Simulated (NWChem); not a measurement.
# C2H3ClF2Si (SMILES C=C[Si](F)(F)Cl): levels of theory compared

Wanted: a comparison of 4 runs (HF/STO-3G, HF/3-21G, B3LYP/6-31G*) of C2H3ClF2Si. 

Program for the calculation: NWChem 7.3.0.

## 1. The molecule

C2H3ClF2Si: 9 atoms, total charge 0, spin state singlet. SMILES: `C=C[Si](F)(F)Cl`. The coordinates come from a PBE0-D4/def2-TZVP relaxation. This is one conformer, not always the lowest.

Bond lengths: C1–C2 1.330 Å, C2–Si3 1.828 Å, Si3–F4 1.581 Å, Si3–F5 1.581 Å, Si3–Cl6 2.027 Å, C1–H7 1.086 Å, C1–H8 1.086 Å, C2–H9 1.088 Å. Some angles: C1–C2–Si3 122.0°, C2–Si3–F4 109.9°, C2–Si3–F5 111.6°, C2–Si3–Cl6 112.5°, F4–Si3–F5 107.1°, F4–Si3–Cl6 108.4°, F5–Si3–Cl6 107.1°, C1–C2–H9 119.3°, Si3–C2–H9 118.8°, C2–C1–H7 121.8°.

## 2. Energy and forces at HF/STO-3G (run 1)

The input, c2h3clf2si.nw:

```
start c2h3clf2si
title "C2H3ClF2Si gradient"
memory total 2200 mb
charge 0
geometry units atomic noautosym nocenter noautoz
C   -1.79845235  -2.34099272  -0.24642029
C   -0.51835188  -0.42764502  -1.25704582
Si   1.53729220   1.60059803   0.63834948
F    1.54447316   0.67236456   3.47841888
F    4.36375557   1.50630069  -0.32371009
Cl   0.44710920   5.27158000   0.56842962
H   -3.02507358  -3.53775628  -1.37477576
H   -1.67391940  -2.79055857   1.75120920
H   -0.70940319  -0.04100706  -3.26639161
end
basis spherical bse
C library STO-3G
Si library STO-3G
F library STO-3G
Cl library STO-3G
H library STO-3G
end
scf
thresh 1e-08
maxiter 80
end
task scf gradient
```

Started as:

```
$ nwchem c2h3clf2si.nw > c2h3clf2si.out
```

Standard output:

```text
[...]
  functions       =    41
[...]
  wavefunction    = RHF
[...]
         Total SCF energy =  -1012.889222321631
      One-electron energy =  -2156.801696406419
      Two-electron energy =    768.377931959899
 Nuclear repulsion energy =    375.534542124890
        Time for solution =      3.7s
[...]
                         RHF ENERGY GRADIENTS
    atom               coordinates                        gradient
                 x          y          z           x          y          z
   1 C      -1.798452  -2.340993  -0.246420   -0.016468  -0.025272   0.015345
   2 C      -0.518352  -0.427645  -1.257046    0.020051   0.021105  -0.006063
   3 Si      1.537292   1.600598   0.638349   -0.000312   0.026441   0.006284
   4 F       1.544473   0.672365   3.478419   -0.000357   0.002954  -0.013326
   5 F       4.363756   1.506301  -0.323710   -0.013584  -0.000235   0.003776
   6 Cl      0.447109   5.271580   0.568430    0.010084  -0.028719   0.001054
   7 H      -3.025074  -3.537756  -1.374776   -0.000832   0.000588  -0.002573
   8 H      -1.673919  -2.790559   1.751209    0.001504   0.001206   0.000983
   9 H      -0.709403  -0.041007  -3.266392   -0.000086   0.001931  -0.005480
[...]
```

It took 5.7 s on 1 thread of Intel Xeon 6975P-C (Granite Rapids), shared host; peak memory 0.096 GiB.

## 3. Energy and forces at HF/3-21G (run 2)

The input, job.nw:

```
start job
title "C2H3ClF2Si hf"
memory 2200 mb
charge 0

geometry noautosym nocenter noautoz
  C    -0.951700   -1.238800   -0.130400
  C    -0.274300   -0.226300   -0.665200
  Si    0.813500    0.847000    0.337800
  F     0.817300    0.355800    1.840700
  F     2.309200    0.797100   -0.171300
  Cl    0.236600    2.789600    0.300800
  H    -1.600800   -1.872100   -0.727500
  H    -0.885800   -1.476700    0.926700
  H    -0.375400   -0.021700   -1.728500
end

basis "ao basis" spherical bse
  * library 3-21G
end

scf
  nopen 0
  rhf
  thresh 1e-08
  maxiter 80
end

task scf gradient
```

Started as:

```
$ nwchem job.nw > job.out
```

Standard output:

```text
[...]
  functions       =    68
[...]
  wavefunction    = RHF
[...]
         Total SCF energy =  -1019.725047788715
      One-electron energy =  -2159.599346814390
      Two-electron energy =    764.339729642653
 Nuclear repulsion energy =    375.534569383023
        Time for solution =      4.5s
[...]
                         RHF ENERGY GRADIENTS
    atom               coordinates                        gradient
                 x          y          z           x          y          z
   1 C      -1.798452  -2.340993  -0.246420   -0.001519  -0.001444   0.001530
   2 C      -0.518352  -0.427645  -1.257046    0.014835   0.010887   0.007241
   3 Si      1.537292   1.600598   0.638349    0.010409   0.026386   0.016155
   4 F       1.544473   0.672365   3.478419   -0.001714   0.009423  -0.025904
   5 F       4.363755   1.506301  -0.323710   -0.028051   0.000726   0.005495
   6 Cl      0.447109   5.271580   0.568430    0.012470  -0.040453   0.001146
   7 H      -3.025073  -3.537756  -1.374776   -0.005597  -0.005217  -0.005237
   8 H      -1.673919  -2.790558   1.751209    0.000428  -0.001772   0.008103
   9 H      -0.709403  -0.041007  -3.266391   -0.001262   0.001465  -0.008529
[...]
```

Run time: 7.2 s. Hardware: 1 thread of Intel Xeon 6975P-C (Granite Rapids), shared host; peak memory 0.096 GiB.

Run 3 isn't shown in full; the table further down has it.

## 4. Energy and forces at B3LYP/6-31G(d) (Cartesian functions) (run 4)

The input, c2h3clf2si.nw:

```
start c2h3clf2si
title "C2H3ClF2Si"
memory 2200 mb
geometry noautosym nocenter noautoz
 C       -0.951700      -1.238800      -0.130400
 C       -0.274300      -0.226300      -0.665200
 Si       0.813500       0.847000       0.337800
 F        0.817300       0.355800       1.840700
 F        2.309200       0.797100      -0.171300
 Cl       0.236600       2.789600       0.300800
 H       -1.600800      -1.872100      -0.727500
 H       -0.885800      -1.476700       0.926700
 H       -0.375400      -0.021700      -1.728500
end
basis "ao basis"
 C library 6-31G*
 Si library 6-31G*
 F library 6-31G*
 Cl library 6-31G*
 H library 6-31G*
end
dft
 xc b3lyp
 grid fine
 convergence energy 1e-08
 iterations 100
 mulliken
 print medium
end
task dft gradient
```

Started as:

```
$ nwchem c2h3clf2si.nw > c2h3clf2si.out
```

Standard output:

```text
[...]
          Wavefunction type:  closed shell.
          No. of atoms     :     9
          No. of electrons :    64
[...]
          Charge           :     0
          Spin multiplicity:     1
[...]
          AO basis - number of functions:   104
[...]
              XC Information
              --------------
                         B3LYP Method XC Potential
                     Hartree-Fock (Exact) Exchange  0.200
                        Slater Exchange Functional  0.800 local
                    Becke 1988 Exchange Functional  0.720 non-local
              Lee-Yang-Parr Correlation Functional  0.810
                  VWN I RPA Correlation Functional  0.190 local
[...]
 d= 0,ls=0.0,diis     1  -1027.4519618787 -1.40D+03  1.54D-02  1.11D+00     4.3
[...]
 d= 0,ls=0.0,diis    10  -1027.5535125124 -7.18D-09  4.38D-07  3.99D-09    28.5
         Total DFT energy =    -1027.553512512425
      One electron energy =    -2167.529869860854
           Coulomb energy =      846.693235972202
    Exchange-Corr. energy =      -82.251448006795
 Nuclear repulsion energy =      375.534569383023
[...]
  wavefunction    = closed shell
                         DFT ENERGY GRADIENTS
    atom               coordinates                        gradient
                 x          y          z           x          y          z
   1 C      -1.798452  -2.340993  -0.246420    0.003830   0.006254  -0.003374
   2 C      -0.518352  -0.427645  -1.257046   -0.002386  -0.006041   0.005102
   3 Si      1.537292   1.600598   0.638349    0.006242   0.002998   0.005289
   4 F       1.544473   0.672365   3.478419    0.000707   0.004541  -0.013236
   5 F       4.363755   1.506301  -0.323710   -0.013739   0.000531   0.004937
   6 Cl      0.447109   5.271580   0.568430    0.003497  -0.010604   0.000400
   7 H      -3.025073  -3.537756  -1.374776    0.001259   0.001582   0.000257
   8 H      -1.673919  -2.790558   1.751209    0.000324   0.000917  -0.001341
   9 H      -0.709403  -0.041007  -3.266391    0.000267  -0.000178   0.001967
[...]
```

Run time: 40 s. Hardware: 1 thread of Intel Xeon 6975P-C (Granite Rapids), shared host; peak memory 0.13 GiB.

## 5. Overview of the runs

```tsv
run	level	iteration cap	module	energy (Eh)	dipole moment (D)	HOMO energy (eV)	LUMO energy (eV)	wall time
1	HF/STO-3G	80	scf	-1012.889222	2.87	-9.70	7.07	5.7 s
2	HF/3-21G	80	scf	-1019.725048	3.84	-11.65	2.84	7.2 s
3	B3LYP/6-31G* (spherical functions)	100	dft	-1027.544153	2.59	-8.29	-1.01	36 s
4	B3LYP/6-31G* (Cartesian functions)	100	dft	-1027.553513	2.59	-8.30	-1.01	40 s
```

## 6. Summary of results

| quantity | value |
| --- | --- |
| run 4: total energy | -1027.55351 Eh |
| run 4: dipole moment | 2.59 D |
| run 4: HOMO energy | -8.30 eV |
| run 4: LUMO energy | -1.01 eV |
| run 4: HOMO–LUMO gap | 7.28 eV |
| run 4: largest force on an atom | 0.751 eV/Å |

The dipole moment (its size) runs from 2.59 D (B3LYP/6-31G*) to 3.84 D (HF/3-21G). The two ends differ in method and basis. The HOMO–LUMO gap runs from 7.28 eV (B3LYP/6-31G*) to 16.77 eV (HF/STO-3G). In run 1 the basis is minimal, so the values are rough. All runs together took 89 s, the longest 40 s.
